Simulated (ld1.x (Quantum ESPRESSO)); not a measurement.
# Pseudopotential generation for Se: PAW, PBEsol, part 2 of 2

Aim: build the potential from the settings below, then test how well it stands in for the atom: other configurations, scattering, ghost states and the plane-wave cutoff that it needs.

ld1.x (Quantum ESPRESSO) 7.5; PBEsol, scalar-relativistic. Earlier steps stand in the parts before.

## Step 3: Configuration tests

File Se.test.in:

```
 &input
   title='Se', zed=34., rel=1, dft='PBESOL', iswitch=2,
   config='[Ar] 3d10 4s2 4p4'
 /
 &test
   file_pseudo='Se.UPF', nconf=8,
   configts(1)='3s2 3p6 3d10 4s2 4p4',
   configts(2)='3s2 3p6 3d10 4s2 4p3',
   configts(3)='3s2 3p6 3d10 4s2 4p2',
   configts(4)='3s2 3p6 3d10 4s2 4p1',
   configts(5)='3s2 3p6 3d10 4s2 4p3.5',
   configts(6)='3s1 3p6 3d10 4s2 4p4',
   configts(7)='3s2 3p6 3d10 4s2 4p4.3',
   configts(8)='3s2 3p6 3d10 4s1 4p5'
 /
```

On the command line:

```
ld1.x < Se.test.in > Se.test.out
```

Se.test.out, the pseudopotential blocks, each with the warnings that came before it:

```text
     ---------------------- Testing the pseudopotential ----------------------

     Se
     scalar relativistic calculation

     atomic number is 34.00   valence charge is 24.00
     dft =SLA  PW   PSX  PSC   lsd =0 sic =0 latt =0  beta=0.20 tr2=1.0E-14
     mesh =1211 r(mesh) =  99.34906 xmin = -7.00 dx = 0.01250

     n l     nl             e AE (Ry)        e PS (Ry)    De AE-PS (Ry)
     1 0     3S   1( 2.00)      -15.66185      -15.66137       -0.00048
     2 1     3P   1( 6.00)      -11.22730      -11.22685       -0.00046
     3 2     3D   1(10.00)       -3.90422       -3.90381       -0.00041
     2 0     4S   1( 2.00)       -1.27091       -1.27085       -0.00007
     3 1     4P   1( 4.00)       -0.47848       -0.47845       -0.00004

     eps = 9.2E-15  iter = 19

     Etot =   -4856.606378 Ry,   -2428.303189 Ha,  -66077.495998 eV
     Etotps =  -852.988310 Ry,    -426.494155 Ha,  -11605.497187 eV

     Ekin =     815.877025 Ry,     407.938513 Ha,   11100.572433 eV
     Encl =   -2117.544896 Ry,   -1058.772448 Ha,  -28810.666034 eV
     Ehrt =     620.911598 Ry,     310.455799 Ha,    8447.932658 eV
     Ecxc =    -172.232037 Ry,     -86.116019 Ha,   -2343.336245 eV
     (Ecc =      -0.028128 Ry,      -0.014064 Ha,      -0.382707 eV)

     ---------------------- End of pseudopotential test ----------------------

     ---------------------- Testing the pseudopotential ----------------------

     Se
     scalar relativistic calculation

     atomic number is 34.00   valence charge is 24.00
     dft =SLA  PW   PSX  PSC   lsd =0 sic =0 latt =0  beta=0.20 tr2=1.0E-14
     mesh =1211 r(mesh) =  99.34906 xmin = -7.00 dx = 0.01250

     n l     nl             e AE (Ry)        e PS (Ry)    De AE-PS (Ry)
     1 0     3S   1( 2.00)      -16.43437      -16.43389       -0.00048
     2 1     3P   1( 6.00)      -11.99967      -11.99920       -0.00048
     3 2     3D   1(10.00)       -4.67523       -4.67479       -0.00044
     2 0     4S   1( 2.00)       -1.97535       -1.97531       -0.00004
     3 1     4P   1( 3.00)       -1.13318       -1.13309       -0.00009

     eps = 6.6E-15  iter = 17

     Etot =   -4855.808946 Ry,   -2427.904473 Ha,  -66066.646386 eV
     Etotps =  -852.190805 Ry,    -426.095403 Ha,  -11594.646580 eV
     dEtot_ae =       0.797432 Ry
     dEtot_ps =       0.797505 Ry,   Delta E=      -0.000073 Ry

     Ekin =     815.059728 Ry,     407.529864 Ha,   11089.452530 eV
     Encl =   -2098.754672 Ry,   -1049.377336 Ha,  -28555.012003 eV
     Ehrt =     603.146928 Ry,     301.573464 Ha,    8206.232009 eV
     Ecxc =    -171.642789 Ry,     -85.821395 Ha,   -2335.319115 eV
     (Ecc =      -0.028128 Ry,      -0.014064 Ha,      -0.382707 eV)

     ---------------------- End of pseudopotential test ----------------------

     Warning: n=3, l=2 expected 0 nodes, found 1
     ---------------------- Testing the pseudopotential ----------------------

     Se
     scalar relativistic calculation

     atomic number is 34.00   valence charge is 24.00
     dft =SLA  PW   PSX  PSC   lsd =0 sic =0 latt =0  beta=0.20 tr2=1.0E-14
     mesh =1211 r(mesh) =  99.34906 xmin = -7.00 dx = 0.01250

     n l     nl             e AE (Ry)        e PS (Ry)    De AE-PS (Ry)
     1 0     3S   1( 2.00)      -17.33509      -17.33480       -0.00029
     2 1     3P   1( 6.00)      -12.90001      -12.89966       -0.00036
     3 2     3D   1(10.00)       -5.57281       -5.57246       -0.00035
     2 0     4S   1( 2.00)       -2.76859       -2.76868        0.00009
     3 1     4P   1( 2.00)       -1.87353       -1.87332       -0.00021

     eps = 7.0E-15  iter = 40

     Etot =   -4854.311980 Ry,   -2427.155990 Ha,  -66046.279128 eV
     Etotps =  -850.693736 Ry,    -425.346868 Ha,  -11574.277916 eV
     dEtot_ae =       2.294398 Ry
     dEtot_ps =       2.294574 Ry,   Delta E=      -0.000177 Ry

     Ekin =     813.492903 Ry,     406.746451 Ha,   11068.134794 eV
     Encl =   -2076.551700 Ry,   -1038.275850 Ha,  -28252.925187 eV
     Ehrt =     583.319913 Ry,     291.659956 Ha,    7936.471727 eV
     Ecxc =    -170.954852 Ry,     -85.477426 Ha,   -2325.959249 eV
     (Ecc =      -0.028128 Ry,      -0.014064 Ha,      -0.382707 eV)

     ---------------------- End of pseudopotential test ----------------------

     ---------------------- Testing the pseudopotential ----------------------

     Se
     scalar relativistic calculation

     atomic number is 34.00   valence charge is 24.00
     dft =SLA  PW   PSX  PSC   lsd =0 sic =0 latt =0  beta=0.20 tr2=1.0E-14
     mesh =1211 r(mesh) =  99.34906 xmin = -7.00 dx = 0.01250

     n l     nl             e AE (Ry)        e PS (Ry)    De AE-PS (Ry)
     1 0     3S   1( 2.00)      -18.34214      -18.34204       -0.00010
     2 1     3P   1( 6.00)      -13.90639      -13.90612       -0.00026
     3 2     3D   1(10.00)       -6.57481       -6.57449       -0.00032
     2 0     4S   1( 2.00)       -3.62854       -3.62885        0.00032
     3 1     4P   1( 1.00)       -2.67908       -2.67859       -0.00049

     eps = 7.9E-15  iter = 16

     Etot =   -4852.040763 Ry,   -2426.020381 Ha,  -66015.377641 eV
     Etotps =  -848.422481 Ry,    -424.211241 Ha,  -11543.375919 eV
     dEtot_ae =       4.565615 Ry
     dEtot_ps =       4.565829 Ry,   Delta E=      -0.000214 Ry

     Ekin =     811.097268 Ry,     405.548634 Ha,   11035.540520 eV
     Encl =   -2051.403735 Ry,   -1025.701868 Ha,  -27910.769695 eV
     Ehrt =     562.087472 Ry,     281.043736 Ha,    7647.589651 eV
     Ecxc =    -170.203486 Ry,     -85.101743 Ha,   -2315.736394 eV
     (Ecc =      -0.028128 Ry,      -0.014064 Ha,      -0.382707 eV)

     ---------------------- End of pseudopotential test ----------------------

     ---------------------- Testing the pseudopotential ----------------------

     Se
     scalar relativistic calculation

     atomic number is 34.00   valence charge is 24.00
     dft =SLA  PW   PSX  PSC   lsd =0 sic =0 latt =0  beta=0.20 tr2=1.0E-14
     mesh =1211 r(mesh) =  99.34906 xmin = -7.00 dx = 0.01250

     n l     nl             e AE (Ry)        e PS (Ry)    De AE-PS (Ry)
     1 0     3S   1( 2.00)      -16.03013      -16.02962       -0.00050
     2 1     3P   1( 6.00)      -11.59553      -11.59505       -0.00049
     3 2     3D   1(10.00)       -4.27193       -4.27149       -0.00044
     2 0     4S   1( 2.00)       -1.61014       -1.61007       -0.00006
     3 1     4P   1( 3.50)       -0.79343       -0.79337       -0.00006

     eps = 9.5E-15  iter = 15

     Etot =   -4856.289578 Ry,   -2428.144789 Ha,  -66073.185709 eV
     Etotps =  -852.671481 Ry,    -426.335741 Ha,  -11601.186507 eV
     dEtot_ae =       0.316800 Ry
     dEtot_ps =       0.316829 Ry,   Delta E=      -0.000029 Ry

     Ekin =     815.556070 Ry,     407.778035 Ha,   11096.205607 eV
     Encl =   -2108.618665 Ry,   -1054.309333 Ha,  -28689.218470 eV
     Ehrt =     612.343551 Ry,     306.171775 Ha,    8331.358437 eV
     Ecxc =    -171.952436 Ry,     -85.976218 Ha,   -2339.532082 eV
     (Ecc =      -0.028128 Ry,      -0.014064 Ha,      -0.382707 eV)

     ---------------------- End of pseudopotential test ----------------------

     ---------------------- Testing the pseudopotential ----------------------

     Se
     scalar relativistic calculation

     atomic number is 34.00   valence charge is 24.00
     dft =SLA  PW   PSX  PSC   lsd =0 sic =0 latt =0  beta=0.20 tr2=1.0E-14
     mesh =1211 r(mesh) =  99.34906 xmin = -7.00 dx = 0.01250

     n l     nl             e AE (Ry)        e PS (Ry)    De AE-PS (Ry)
     1 0     3S   1( 1.00)      -17.41130      -17.38770       -0.02359  !
     2 1     3P   1( 6.00)      -12.95995      -12.93966       -0.02030  !
     3 2     3D   1(10.00)       -5.59643       -5.57628       -0.02014  !
     2 0     4S   1( 2.00)       -2.18170       -2.17194       -0.00976  !
     3 1     4P   1( 4.00)       -1.27057       -1.27198        0.00140

     eps = 5.3E-15  iter = 36

     Etot =   -4840.092367 Ry,   -2420.046184 Ha,  -65852.811437 eV
     Etotps =  -836.478794 Ry,    -418.239397 Ha,  -11380.873779 eV
     dEtot_ae =      16.514011 Ry
     dEtot_ps =      16.509516 Ry,   Delta E=       0.004495 Ry

     Ekin =     796.410146 Ry,     398.205073 Ha,   10835.712045 eV
     Encl =   -2048.692333 Ry,   -1024.346166 Ha,  -27873.879186 eV
     Ehrt =     585.725028 Ry,     292.862514 Ha,    7969.194990 eV
     Ecxc =    -169.921635 Ry,     -84.960818 Ha,   -2311.901627 eV
     (Ecc =      -0.028128 Ry,      -0.014064 Ha,      -0.382707 eV)

     ---------------------- End of pseudopotential test ----------------------

     ---------------------- Testing the pseudopotential ----------------------

     Se
     scalar relativistic calculation

     atomic number is 34.00   valence charge is 24.00
     dft =SLA  PW   PSX  PSC   lsd =0 sic =0 latt =0  beta=0.20 tr2=1.0E-14
     mesh =1211 r(mesh) =  99.34906 xmin = -7.00 dx = 0.01250

     n l     nl             e AE (Ry)        e PS (Ry)    De AE-PS (Ry)
     1 0     3S   1( 2.00)      -15.46074      -15.46031       -0.00044
     2 1     3P   1( 6.00)      -11.02621      -11.02579       -0.00042
     3 2     3D   1(10.00)       -3.70330       -3.70293       -0.00037
     2 0     4S   1( 2.00)       -1.08238       -1.08232       -0.00006
     3 1     4P   1( 4.30)       -0.30363       -0.30360       -0.00003

     eps = 5.8E-15  iter = 29

     Etot =   -4856.723386 Ry,   -2428.361693 Ha,  -66079.087967 eV
     Etotps =  -853.105328 Ry,    -426.552664 Ha,  -11607.089296 eV
     dEtot_ae =      -0.117008 Ry
     dEtot_ps =      -0.117018 Ry,   Delta E=       0.000010 Ry

     Ekin =     815.991599 Ry,     407.995799 Ha,   11102.131283 eV
     Encl =   -2122.392991 Ry,   -1061.196496 Ha,  -28876.627726 eV
     Ehrt =     625.678258 Ry,     312.839129 Ha,    8512.786378 eV
     Ecxc =    -172.382194 Ry,     -86.191097 Ha,   -2345.379232 eV
     (Ecc =      -0.028128 Ry,      -0.014064 Ha,      -0.382707 eV)

     ---------------------- End of pseudopotential test ----------------------

     ---------------------- Testing the pseudopotential ----------------------

     Se
     scalar relativistic calculation

     atomic number is 34.00   valence charge is 24.00
     dft =SLA  PW   PSX  PSC   lsd =0 sic =0 latt =0  beta=0.20 tr2=1.0E-14
     mesh =1211 r(mesh) =  99.34906 xmin = -7.00 dx = 0.01250

     n l     nl             e AE (Ry)        e PS (Ry)    De AE-PS (Ry)
     1 0     3S   1( 2.00)      -15.78193      -15.77610       -0.00584  !
     2 1     3P   1( 6.00)      -11.34676      -11.34180       -0.00496
     3 2     3D   1(10.00)       -4.02104       -4.01625       -0.00479
     2 0     4S   1( 1.00)       -1.33172       -1.32967       -0.00205
     3 1     4P   1( 5.00)       -0.52374       -0.52362       -0.00011

     eps = 7.2E-15  iter = 18

     Etot =   -4855.806121 Ry,   -2427.903061 Ha,  -66066.607952 eV
     Etotps =  -852.188894 Ry,    -426.094447 Ha,  -11594.620578 eV
     dEtot_ae =       0.800257 Ry
     dEtot_ps =       0.799416 Ry,   Delta E=       0.000841 Ry

     Ekin =     814.966727 Ry,     407.483363 Ha,   11088.187190 eV
     Encl =   -2113.576218 Ry,   -1056.788109 Ha,  -28756.669409 eV
     Ehrt =     618.541735 Ry,     309.270867 Ha,    8415.689029 eV
     Ecxc =    -172.121138 Ry,     -86.060569 Ha,   -2341.827388 eV
     (Ecc =      -0.028128 Ry,      -0.014064 Ha,      -0.382707 eV)

     ---------------------- End of pseudopotential test ----------------------
```

Energies count from the reference configuration 3s2 3p6 3d10 4s2 4p4; the error is all-electron less pseudo. A star marks tests that logged a warning.

| valence configuration | charge | ΔE all-electron (eV) | error AE − PS (meV) |
| --- | --- | --- | --- |
| 3s2 3p6 3d10 4s2 4p3 | +1 | 10.850 | -1.0 |
| 3s2 3p6 3d10 4s2 4p2 * | +2 | 31.217 | -2.4 |
| 3s2 3p6 3d10 4s2 4p1 | +3 | 62.118 | -2.9 |
| 3s2 3p6 3d10 4s2 4p3.5 | +0.5 | 4.310 | -0.4 |
| 3s1 3p6 3d10 4s2 4p4 | +1 | 224.685 | +61 |
| 3s2 3p6 3d10 4s2 4p4.3 | -0.3 | -1.592 | +0.1 |
| 3s2 3p6 3d10 4s1 4p5 | 0 | 10.888 | +11 |

## Step 4: Scattering by logarithmic derivatives

Taken from the files of the generation run. The phase is arctan(r·u′/u) with u = r·R, unwrapped, with energies in Ry. A pole is an energy at which the radial function vanishes at the test radius. The pseudo phase is shifted by a multiple of π to meet the all-electron one at the reference energy. Levels narrower than the energy grid can be missing from the poles. Left out: s, where the overlap operator is not positive , so their phases aren't trusted. The last column is the largest difference on the grid between −1 and +1 Ry.

| channel | radius (bohr) | reference (Ry) | poles AE | poles PS | window around the reference with phases within 0.05 rad (Ry) | largest difference near zero (rad) |
| --- | --- | --- | --- | --- | --- | --- |
| p | 1.20 | -0.48 | -10.52 | -10.52 | below 3.4 | 0.001 |
| d | 1.20 | -3.90 | -2.87 | -2.87 | the whole range | 0.000 |

Phases (rad) along the scan:

```csv
E (Ry),p AE,p PS,d AE,d PS
-18.00,1.329,1.325,1.367,1.367
-17.04,1.314,1.310,1.360,1.360
-16.08,1.295,1.291,1.353,1.353
-15.12,1.268,1.264,1.345,1.345
-14.16,1.223,1.218,1.336,1.336
-13.20,1.128,1.123,1.325,1.325
-12.24,0.736,0.726,1.313,1.313
-11.28,-1.242,-1.242,1.299,1.299
-10.32,-1.605,-1.607,1.281,1.281
-9.36,-1.701,-1.702,1.258,1.258
-8.40,-1.751,-1.753,1.226,1.226
-7.44,-1.786,-1.788,1.179,1.179
-6.48,-1.817,-1.819,1.095,1.095
-5.52,-1.846,-1.848,0.891,0.890
-4.56,-1.877,-1.879,-0.073,-0.073
-3.60,-1.912,-1.913,-1.344,-1.343
-2.64,-1.953,-1.954,-1.609,-1.609
-1.68,-2.003,-2.004,-1.716,-1.716
-0.72,-2.068,-2.068,-1.783,-1.783
0.24,-2.156,-2.156,-1.838,-1.838
1.20,-2.281,-2.284,-1.892,-1.892
2.16,-2.467,-2.479,-1.952,-1.953
3.12,-2.750,-2.789,-2.026,-2.026
4.08,-3.145,-3.232,-2.124,-2.125
```

## Step 5: Plane-wave convergence, by spherical Bessel functions

A separate test, outside the generator: the pseudo-atom's Hamiltonian at the reference potential is diagonalised in spherical Bessel functions j_l(qr) that vanish at 20 bohr, with q² up to the cutoff.

No cutoffs are read. The overlap operator is not positive in s (lowest eigenvalue -0.028), so the test is not defined there. The ghost test is not conclusive.

## Step 6: What came out

This closing draws on all 2 parts.

```
                                                quantity                              value
                                                 cutoffs                     not determined
                                            bound ghosts                     not determined
                            largest test error (AE − PS)  +61 meV, for 3s1 3p6 3d10 4s2 4p4
largest phase difference near zero energy, channels read                          0.001 rad
         lowest eigenvalue of the overlap (Bessel basis)                         -0.028 (s)
               density cutoff estimated by the generator                            1089 Ry
```

**Reading.** The overlap operator is not positive definite in s, so a plane-wave run would break down once the basis is large enough. The worst unpolarised test, 3s1 3p6 3d10 4s2 4p4, is off by 61 meV on 224.7 eV; by total energies transferability rates as fair. That test lies far up in energy; among those under 40 eV, nearer to bonding, the largest error is 11 meV. No cutoffs are read. Ghosts could not be judged. Near zero energy the phases of the channels with partial waves that could be evaluated agree within 0.001 rad.

The calculation behind this took 2 s (wall time) on one thread of Arm Neoverse V2. The machine was shared, so the time is rough.
